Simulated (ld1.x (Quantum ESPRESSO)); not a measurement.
# A PAW potential for Cm, from input to tests

Do these settings give a usable potential? It is generated, then checked for transferability, scattering, ghosts and hardness.

Method: ld1.x (Quantum ESPRESSO) 7.5, PBE, scalar-relativistic.

## (1) Starting point

Typed settings, in words:

* element: curium (Cm, Z = 96)
* type: PAW
* frozen core: [Xe] 4f14
* valence charge: 28
* reference configuration: 5d10 5f7 6s2 6p6 6d1 7s2 7p0
* partial waves: 6s (bound): rcut 1.70, rcutus 1.80 bohr; 7s (bound): rcut 1.70, rcutus 1.80 bohr; 6p (bound): rcut 2.20, rcutus 2.40 bohr; 7p (bound, empty): rcut 2.20, rcutus 2.40 bohr; 5d (bound): rcut 1.20, rcutus 1.25 bohr; 6d (bound): rcut 1.20, rcutus 1.25 bohr; 5f (bound): rcut 1.15, rcutus 1.55 bohr; 5f channel at -0.1 Ry: rcut 1.15, rcutus 1.55 bohr
* local potential: all-electron potential smoothed inside 2.00 bohr (lloc = -1)
* core correction: a·sin(br)/r model core, default radius (core density twice the valence density)
* augmentation charge: BESSEL, radius 0.95 bohr

The nodes and maxima of the atom's own shells, from an earlier all-electron run, set the scale for the radii.

All-electron outer shells of the reference configuration (PBE, scalar-relativistic, ld1.x):

| shell | level (eV) | outermost node (bohr) | outermost maximum (bohr) |
| --- | --- | --- | --- |
| 5s | -374.32 | 0.35 | 0.58 |
| 5p | -247.49 | 0.38 | 0.65 |
| 5d | -121.04 | 0.40 | 0.73 |
| 6s | -56.05 | 0.72 | 1.23 |
| 6p | -25.95 | 0.82 | 1.49 |
| 5f | -6.80 | 0.40 | 0.91 |
| 7s | -4.53 | 1.60 | 3.23 |
| 6d | -2.01 | 0.98 | 2.25 |
| 7p | -1.11 | 2.06 | 4.82 |

## (2) Generating the potential

Cm.in

```
 &input
   title='Cm', zed=96., rel=1, dft='PBE', iswitch=3,
   config='[Rn] 5f7 6d1 7s2 7p0',
   nld=4, rlderiv=2.60, eminld=-11.0, emaxld=5.0, deld=0.04
 /
 &inputp
   pseudotype=3, lpaw=.true., tm=.true., lloc=-1, rcloc=2.00,
   nlcc=.true.,
   which_augfun='BESSEL', rmatch_augfun=0.95,
   file_pseudopw='Cm.UPF', file_wfcaegen='ae.wfc', file_wfcncgen='nc.wfc', file_beta='beta', file_chi='chi', file_wfcusgen='us.wfc'
 /
8
6S  1  0   2.00   0.00  1.70  1.80  0.0
7S  2  0   2.00   0.00  1.70  1.80  0.0
6P  2  1   6.00   0.00  2.20  2.40  0.0
7P  3  1   0.00   0.00  2.20  2.40  0.0
5D  3  2  10.00   0.00  1.20  1.25  0.0
6D  4  2   1.00   0.00  1.20  1.25  0.0
5F  4  3   7.00   0.00  1.15  1.55  0.0
5F  4  3   0.00  -0.10  1.15  1.55  0.0
 &test
   configts(1)='5d10 5f7 6s2 6p6 6d1 7s2 7p0'
 /
```

Started as:

```sh
$ ld1.x < Cm.in > Cm.out
```

Output in Cm.out (without the banner and most projector matrices):

```text
     Program LD1 v.7.5
     --------------------------- All-electron run ----------------------------

     Cm
     scalar relativistic calculation

     atomic number is 96.00
     dft =PBE   lsd =0 sic =0 latt =0  beta=0.20 tr2=1.0E-14
     Exchange-correlation= PBE
                           (   1   4   3   4   0   0   0)
     mesh =1295 r(mesh) = 100.54967 a.u. xmin = -7.00 dx = 0.01250
     1 Ry =  13.60569312 eV, c = 137.03599908

     n l     nl                  e(Ry)          e(Ha)          e(eV)
     1 0     1S 1( 2.00)     -9480.2851     -4740.1425   -128985.8495
     2 0     2S 1( 2.00)     -1802.1916      -901.0958    -24520.0662
     2 1     2P 1( 6.00)     -1471.7735      -735.8868    -20024.4991
     3 0     3S 1( 2.00)      -461.4382      -230.7191     -6278.1860
     3 1     3P 1( 6.00)      -370.7350      -185.3675     -5044.1065
     4 0     4S 1( 2.00)      -120.7101       -60.3550     -1642.3446
     4 1     4P 1( 6.00)       -91.1636       -45.5818     -1240.3438
     3 2     3D 1(10.00)      -297.6655      -148.8328     -4049.9459
     5 0     5S 1( 2.00)       -27.5122       -13.7561      -374.3226
     5 1     5P 1( 6.00)       -18.1903        -9.0951      -247.4914
     4 2     4D 1(10.00)       -63.3729       -31.6865      -862.2323
     6 0     6S 1( 2.00)        -4.1198        -2.0599       -56.0523
     5 2     5D 1(10.00)        -8.8965        -4.4482      -121.0430
     4 3     4F 1(14.00)       -34.5674       -17.2837      -470.3137
     6 1     6P 1( 6.00)        -1.9073        -0.9536       -25.9496
     5 3     5F 1( 7.00)        -0.4998        -0.2499        -6.7995
     6 2     6D 1( 1.00)        -0.1475        -0.0737        -2.0065
     7 0     7S 1( 2.00)        -0.3327        -0.1663        -4.5265
     7 1     7P 1( 0.00)        -0.0818        -0.0409        -1.1125

     final scf error:  4.9E-15 reached in  34 iterations

     Etot =  -62451.317556 Ry,  -31225.658778 Ha, -849693.461798 eV

     Ekin =   75031.873197 Ry,   37515.936599 Ha, 1020860.641167 eV
     Encl = -159527.234796 Ry,  -79763.617398 Ha,-2170478.601395 eV
     Eh   =   23064.046772 Ry,   11532.023386 Ha,  313802.342558 eV
     Exc  =   -1020.002730 Ry,    -510.001365 Ha,  -13877.844128 eV

     normalization and overlap integrals

     s(1S/1S) =  1.000000  <r> =   0.0128  <r2> =    0.0002  r(max) =   0.0075
     s(2S/2S) =  1.000000  <r> =   0.0536  <r2> =    0.0034  r(max) =   0.0450
     s(2P/2P) =  1.000000  <r> =   0.0506  <r2> =    0.0031  r(max) =   0.0392
     s(3S/3S) =  1.000000  <r> =   0.1385  <r2> =    0.0220  r(max) =   0.1285
     s(3P/3P) =  1.000000  <r> =   0.1439  <r2> =    0.0240  r(max) =   0.1318
     s(4S/4S) =  1.000000  <r> =   0.2986  <r2> =    0.1006  r(max) =   0.2860
     s(4P/4P) =  1.000000  <r> =   0.3237  <r2> =    0.1189  r(max) =   0.3082
     s(3D/3D) =  1.000000  <r> =   0.1312  <r2> =    0.0201  r(max) =   0.1079
     s(5S/5S) =  1.000000  <r> =   0.6128  <r2> =    0.4196  r(max) =   0.5831
     s(5P/5P) =  1.000000  <r> =   0.6923  <r2> =    0.5377  r(max) =   0.6526
     s(4D/4D) =  1.000000  <r> =   0.3351  <r2> =    0.1291  r(max) =   0.3082
     s(6S/6S) =  1.000000  <r> =   1.3433  <r2> =    2.0162  r(max) =   1.2345
     s(5D/5D) =  1.000000  <r> =   0.8043  <r2> =    0.7343  r(max) =   0.7303
     s(4F/4F) =  1.000000  <r> =   0.3275  <r2> =    0.1250  r(max) =   0.2653
     s(6P/6P) =  1.000000  <r> =   1.6819  <r2> =    3.1899  r(max) =   1.4891
     s(5F/5F) =  1.000000  <r> =   1.2305  <r2> =    1.8751  r(max) =   0.9145
     s(6D/6D) =  1.000000  <r> =   3.2064  <r2> =   12.6184  r(max) =   2.2494
     s(7S/7S) =  1.000000  <r> =   3.8264  <r2> =   16.6147  r(max) =   3.2322
     s(7P/7P) =  1.000000  <r> =   5.9891  <r2> =   41.5126  r(max) =   4.8218

     ------------------------ End of All-electron run ------------------------

     --------------------- Generating PAW atomic setup --------------------

      Generating local potential from pseudized AE potential:
      Matching radius rcloc =   2.0000

      Local pseudo, rcloc= 1.985 Estimated cut-off energy=     6.42 Ry

      Computing core charge for nlcc:

       r > 0.58 : true rho core
       r < 0.58 : rho core = a sin(br)/r    a=  81.90  b=   4.26

      Integrated core pseudo-charge :  18.22
      Wfc-us  6S rcutus= 1.796  Estimated cut-off energy=    16.41 Ry
      Wfc-us  7S rcutus= 1.796  Estimated cut-off energy=    29.90 Ry
      Wfc-us  6P rcutus= 2.425  Estimated cut-off energy=    14.39 Ry
      Wfc-us  7P rcutus= 2.425  Estimated cut-off energy=    25.62 Ry
      Wfc-us  5D rcutus= 1.234  Estimated cut-off energy=    80.52 Ry
      Wfc-us  6D rcutus= 1.234  Estimated cut-off energy=   139.38 Ry
      Wfc-us  5F rcutus= 1.546  Estimated cut-off energy=    66.36 Ry
      Wfc-us  5F rcutus= 1.546  Estimated cut-off energy=    68.82 Ry

     Required augmentation: BESSEL   radius:    0.950000
     Suggested rho cutoff for augmentation: 167.26 Ry

     Estimated PAW energy =-1593.198484 Ryd

     The PAW screened D coefficients
    11.72090     3.53100     0.00000     0.00000     0.00000     0.00000
     0.00000     0.00000
     3.53100     1.09078     0.00000     0.00000     0.00000     0.00000
     0.00000     0.00000
     0.00000     0.00000     1.91194     0.85859     0.00000     0.00000
     0.00000     0.00000
     0.00000     0.00000     0.85859     0.29512     0.00000     0.00000
     0.00000     0.00000
     0.00000     0.00000     0.00000     0.00000   -12.05800    -3.14171
     0.00000     0.00000
     0.00000     0.00000     0.00000     0.00000    -3.14171    -2.62730
     0.00000     0.00000
     0.00000     0.00000     0.00000     0.00000     0.00000     0.00000
    -3.02226    -1.72082
     0.00000     0.00000     0.00000     0.00000     0.00000     0.00000
    -1.72082    -0.97829

     The PAW descreened D coefficients (US)
    -6.02745    -1.67630     0.00000     0.00000     0.00000     0.00000
     0.00000     0.00000
    -1.67630    -0.48642     0.00000     0.00000     0.00000     0.00000
     0.00000     0.00000
     0.00000     0.00000    -1.00311    -1.58619     0.00000     0.00000
     0.00000     0.00000
     0.00000     0.00000    -1.58619    -0.83003     0.00000     0.00000
     0.00000     0.00000
     0.00000     0.00000     0.00000     0.00000    -9.15173    -4.75635
     0.00000     0.00000
     0.00000     0.00000     0.00000     0.00000    -4.75635    -4.05215
     0.00000     0.00000
     0.00000     0.00000     0.00000     0.00000     0.00000     0.00000
     1.82420     1.18717
     0.00000     0.00000     0.00000     0.00000     0.00000     0.00000
     1.18717     0.76542

     ------------------- End of pseudopotential generation -------------------

     [... the all-electron block is printed once more ...]


     Computing logarithmic derivative in   2.59717
     Computing logarithmic derivative in   2.59717
     Computing the partial wave expansion
     R is outside the sphere for l=    0 j= 0.00
     R is outside the sphere for l=    0 j= 0.00
     R is outside the sphere for l=    1 j= 0.00
     R is outside the sphere for l=    1 j= 0.00
     R is outside the sphere for l=    2 j= 0.00
     R is outside the sphere for l=    2 j= 0.00
     R is outside the sphere for l=    3 j= 0.00
     R is outside the sphere for l=    3 j= 0.00

     ---------------------- Testing the pseudopotential ----------------------

     Cm
     scalar relativistic calculation

     atomic number is 96.00   valence charge is 28.00
     dft = SLA  PW   PBX  PBC   lsd =0 sic =0 latt =0  beta=0.20 tr2=1.0E-14
     mesh =1295 r(mesh) = 100.54967 xmin = -7.00 dx = 0.01250

     n l     nl             e AE (Ry)        e PS (Ry)    De AE-PS (Ry)
     3 2     5D   1(10.00)       -8.89650       -8.89597       -0.00053
     4 3     5F   1( 7.00)       -0.49976       -0.49939       -0.00037
     1 0     6S   1( 2.00)       -4.11977       -4.11990        0.00013
     2 1     6P   1( 6.00)       -1.90726       -1.90722       -0.00005
     4 2     6D   1( 1.00)       -0.14747       -0.14745       -0.00003
     2 0     7S   1( 2.00)       -0.33269       -0.33269        0.00000
     3 1     7P   1( 0.00)       -0.08176       -0.08178        0.00002

     eps = 5.1E-16  iter = 14

     Etot =  -62451.317556 Ry,  -31225.658778 Ha, -849693.461798 eV
     Etotps = -1593.198453 Ry,    -796.599226 Ha,  -21676.569233 eV

     Ekin =    1052.764651 Ry,     526.382326 Ha,   14323.592775 eV
     Encl =   -2165.101909 Ry,   -1082.550955 Ha,  -29457.712160 eV
     Ehrt =     539.143394 Ry,     269.571697 Ha,    7335.419564 eV
     Ecxc =   -1020.004588 Ry,    -510.002294 Ha,  -13877.869412 eV
     (Ecc =     -59.996025 Ry,     -29.998013 Ha,    -816.287511 eV)

     ---------------------- End of pseudopotential test ----------------------
```

Wall time 1.8 s (1 thread of Neoverse-V1, shared host). This counts the later configuration tests of the new file too.

All-electron and pseudo partial waves u(r) = r·R(r), from the program's wave files:

| r (bohr) | 5f AE | 5f PS |
| --- | --- | --- |
| 0.120 | -0.2855 | 0.0007 |
| 0.240 | -0.4852 | 0.0112 |
| 0.360 | -0.1559 | 0.0510 |
| 0.480 | 0.3012 | 0.1387 |
| 0.600 | 0.6583 | 0.2785 |
| 0.720 | 0.8687 | 0.4535 |
| 0.840 | 0.9585 | 0.6295 |
| 0.960 | 0.9682 | 0.7676 |
| 1.080 | 0.9310 | 0.8407 |
| 1.200 | 0.8694 | 0.8441 |
| 1.320 | 0.7972 | 0.7952 |
| 1.440 | 0.7225 | 0.7230 |
| 1.560 | 0.6499 | 0.6499 |
| 1.680 | 0.5816 | 0.5816 |
| 1.800 | 0.5188 | 0.5188 |
| 1.920 | 0.4620 | 0.4620 |
| 2.040 | 0.4111 | 0.4111 |
| 2.160 | 0.3656 | 0.3656 |
| 2.280 | 0.3253 | 0.3253 |
| 2.400 | 0.2896 | 0.2896 |
| 2.520 | 0.2581 | 0.2581 |
| 2.640 | 0.2303 | 0.2303 |
| 2.760 | 0.2057 | 0.2057 |
| 2.880 | 0.1840 | 0.1840 |
| 3.000 | 0.1647 | 0.1647 |
| 3.120 | 0.1477 | 0.1477 |

## (3) Transferability test

Cm.test.in

```
 &input
   title='Cm', zed=96., rel=1, dft='PBE', iswitch=2,
   config='[Rn] 5f7 6d1 7s2 7p0'
 /
 &test
   file_pseudo='Cm.UPF', nconf=8,
   configts(1)='5d10 5f7 6s2 6p6 6d1 7s2 7p0',
   configts(2)='5d10 5f7 6s2 6p6 6d1 7s1 7p0',
   configts(3)='5d10 5f7 6s2 6p6 6d1 7s0 7p0',
   configts(4)='5d10 5f7 6s2 6p6 6d0 7s0 7p0',
   configts(5)='5d10 5f7 6s1 6p6 6d1 7s2 7p0',
   configts(6)='5d10 5f6 6s2 6p6 6d2 7s1 7p0',
   configts(7)='5d10 5f6 6s2 6p6 6d0 7s0 7p0',
   configts(8)='5d10 5f6 6s2 6p6 6d2 7s2 7p0'
 /
```

Started as:

```sh
$ ld1.x < Cm.test.in > Cm.test.out
```

Cm.test.out, the pseudopotential blocks:

```text
     ---------------------- Testing the pseudopotential ----------------------

     Cm
     scalar relativistic calculation

     atomic number is 96.00   valence charge is 28.00
     dft =SLA  PW   PBX  PBC   lsd =0 sic =0 latt =0  beta=0.20 tr2=1.0E-14
     mesh =1295 r(mesh) = 100.54967 xmin = -7.00 dx = 0.01250

     n l     nl             e AE (Ry)        e PS (Ry)    De AE-PS (Ry)
     3 2     5D   1(10.00)       -8.89650       -8.89597       -0.00053
     4 3     5F   1( 7.00)       -0.49976       -0.49939       -0.00037
     1 0     6S   1( 2.00)       -4.11977       -4.11990        0.00013
     2 1     6P   1( 6.00)       -1.90726       -1.90722       -0.00005
     4 2     6D   1( 1.00)       -0.14747       -0.14745       -0.00003
     2 0     7S   1( 2.00)       -0.33269       -0.33269        0.00000
     3 1     7P   1( 0.00)       -0.08176       -0.08178        0.00002

     eps = 4.4E-16  iter = 14

     Etot =  -62451.317564 Ry,  -31225.658782 Ha, -849693.461907 eV
     Etotps = -1593.198454 Ry,    -796.599227 Ha,  -21676.569244 eV

     Ekin =    1052.764668 Ry,     526.382334 Ha,   14323.593008 eV
     Encl =   -2165.101929 Ry,   -1082.550964 Ha,  -29457.712426 eV
     Ehrt =     539.143396 Ry,     269.571698 Ha,    7335.419594 eV
     Ecxc =   -1020.004589 Ry,    -510.002294 Ha,  -13877.869421 eV
     (Ecc =     -59.996025 Ry,     -29.998013 Ha,    -816.287511 eV)

     ---------------------- End of pseudopotential test ----------------------
```

7 tests gave no usable energy difference (5d10 5f7 6s2 6p6 6d1 7s1 7p0; 5d10 5f7 6s2 6p6 6d1 7s0 7p0; 5d10 5f7 6s2 6p6 6d0 7s0 7p0; 5d10 5f7 6s1 6p6 6d1 7s2 7p0; others); the test run stopped with "negative rho".

## (4) Scattering by logarithmic derivatives

Taken from the files of the generation run. The phase is arctan(r·u′/u) with u = r·R, unwrapped, with energies in Ry. A pole is an energy at which the radial function vanishes at the test radius. The pseudo phase is shifted by a multiple of π to meet the all-electron one at the reference energy. Levels narrower than the energy grid can be missing from the poles. The last column is the largest difference on the grid between −1 and +1 Ry.

| channel | radius (bohr) | reference (Ry) | poles AE | poles PS | window around the reference with phases within 0.05 rad (Ry) | largest difference near zero (rad) |
| --- | --- | --- | --- | --- | --- | --- |
| s | 2.60 | -0.33 | -3.99, 4.11 | -3.99, 3.75 | below 4.4 | 0.005 |
| p | 2.60 | -0.08 | -1.43 | -1.43 | the whole range | 0.000 |
| d | 2.60 | -0.15 | -8.90, 1.54 | -8.90, 1.55 | below 4.8 | 0.000 |
| f | 2.60 | -0.50 | -0.36 | -0.36 | the whole range | 0.001 |

Phases (rad) along the scan:

| E (Ry) | s AE | s PS | d AE | d PS |
| --- | --- | --- | --- | --- |
| -11.00 | 1.446 | 1.446 | 1.452 | 1.452 |
| -10.52 | 1.442 | 1.442 | 1.449 | 1.449 |
| -10.04 | 1.439 | 1.439 | 1.446 | 1.446 |
| -9.56 | 1.435 | 1.435 | 1.443 | 1.443 |
| -9.08 | 1.430 | 1.430 | 1.438 | 1.438 |
| -8.60 | 1.425 | 1.425 | -1.705 | -1.705 |
| -8.12 | 1.419 | 1.419 | -1.710 | -1.710 |
| -7.64 | 1.413 | 1.413 | -1.714 | -1.714 |
| -7.16 | 1.405 | 1.405 | -1.720 | -1.720 |
| -6.68 | 1.396 | 1.396 | -1.725 | -1.725 |
| -6.20 | 1.385 | 1.385 | -1.732 | -1.732 |
| -5.72 | 1.369 | 1.369 | -1.739 | -1.739 |
| -5.24 | 1.344 | 1.344 | -1.748 | -1.748 |
| -4.76 | 1.289 | 1.289 | -1.758 | -1.758 |
| -4.28 | 0.551 | 0.548 | -1.770 | -1.770 |
| -3.80 | -1.667 | -1.667 | -1.784 | -1.784 |
| -3.32 | -1.744 | -1.744 | -1.803 | -1.803 |
| -2.84 | -1.785 | -1.785 | -1.827 | -1.827 |
| -2.36 | -1.823 | -1.823 | -1.860 | -1.860 |
| -1.88 | -1.867 | -1.867 | -1.910 | -1.910 |
| -1.40 | -1.927 | -1.927 | -1.994 | -1.994 |
| -0.92 | -2.021 | -2.021 | -2.172 | -2.172 |
| -0.44 | -2.191 | -2.192 | -2.710 | -2.710 |
| 0.04 | -2.568 | -2.568 | -3.922 | -3.922 |
| 0.52 | -3.367 | -3.371 | -4.435 | -4.435 |
| 1.00 | -4.052 | -4.057 | -4.612 | -4.612 |
| 1.48 | -4.349 | -4.354 | -4.703 | -4.703 |
| 1.96 | -4.491 | -4.497 | -4.765 | -4.764 |
| 2.44 | -4.573 | -4.581 | -4.817 | -4.816 |
| 2.92 | -4.627 | -4.638 | -4.869 | -4.867 |
| 3.40 | -4.667 | -4.683 | -4.931 | -4.928 |
| 3.88 | -4.699 | -4.724 | -5.018 | -5.011 |
| 4.36 | -4.726 | -4.775 | -5.168 | -5.153 |
| 4.84 | -4.750 | -4.904 | -5.508 | -5.462 |

## (5) Cutoff and ghost test in a Bessel basis

This step uses the generator's waves and projectors in a separate script. Basis: spherical Bessel functions vanishing at 20 bohr, q² up to the cutoff; potential fixed at the reference.

All-electron valence levels (Ry): 6s -4.1198, 7s -0.3327, 6p -1.9073, 7p -0.0818, 5d -8.8965, 6d -0.1475, 5f -0.4998. The lowest levels of each channel (Ry) by cutoff; the last column sums, over occupied levels, occupation times the distance from the level at 400 Ry. A positive value at high cutoff is not a bound level.

| cutoff (Ry) | s #1 | s #2 | p #1 | p #2 | d #1 | d #2 | f #1 | Σ f·Δε (mRy) |
| --- | --- | --- | --- | --- | --- | --- | --- | --- |
| 8 | -4.0481 | -0.3275 | -1.8745 | -0.0720 | -1.4609 | 0.0303 | 0.0956 | 79053.0 |
| 21 | -4.1196 | -0.3326 | -1.9071 | -0.0816 | -6.5637 | -0.0086 | 0.0955 | 27636.7 |
| 45 | -4.1197 | -0.3327 | -1.9073 | -0.0817 | -8.7315 | -0.0540 | -0.4721 | 1938.7 |
| 80 | -4.1198 | -0.3327 | -1.9073 | -0.0817 | -8.8939 | -0.1044 | -0.4991 | 75.0 |
| 120 | -4.1198 | -0.3327 | -1.9073 | -0.0817 | -8.8961 | -0.1462 | -0.4997 | 6.3 |
| 140 | -4.1198 | -0.3327 | -1.9073 | -0.0817 | -8.8963 | -0.1465 | -0.4998 | 4.2 |
| 200 | -4.1198 | -0.3327 | -1.9073 | -0.0817 | -8.8965 | -0.1474 | -0.4998 | 0.8 |
| 260 | -4.1198 | -0.3327 | -1.9073 | -0.0817 | -8.8965 | -0.1475 | -0.4998 | 0.2 |
| 400 | -4.1198 | -0.3327 | -1.9073 | -0.0817 | -8.8966 | -0.1475 | -0.4998 | 0.0 |

The sum stays within 10 mRy from 120 Ry and within 1 mRy from 200 Ry. The sum leaves out empty levels, which can need more. Ghost test: no level below the all-electron spectrum of its channel (s, p, d, f tested).

## (6) Results

| quantity | value |
| --- | --- |
| cutoffs for 10 and 1 mRy, occupied levels | 120 Ry and 200 Ry |
| bound ghosts | none found |
| configuration tests | no usable energy difference |
| largest phase difference near zero energy, channels read | 0.005 rad |
| lowest eigenvalue of the overlap (Bessel basis) | 0.033 (p) |

In words: The test run broke off, so later configurations gave nothing; no test gave an energy difference. By its cutoff, 120 Ry for the looser tolerance, it is hard. The slowest occupied level is 6d: taken alone it needs 140 Ry to come within 1 mRy, against 110 Ry for 5d. No bound ghost shows below the valence levels. Near zero energy the phases of the channels with partial waves agree within 0.005 rad.
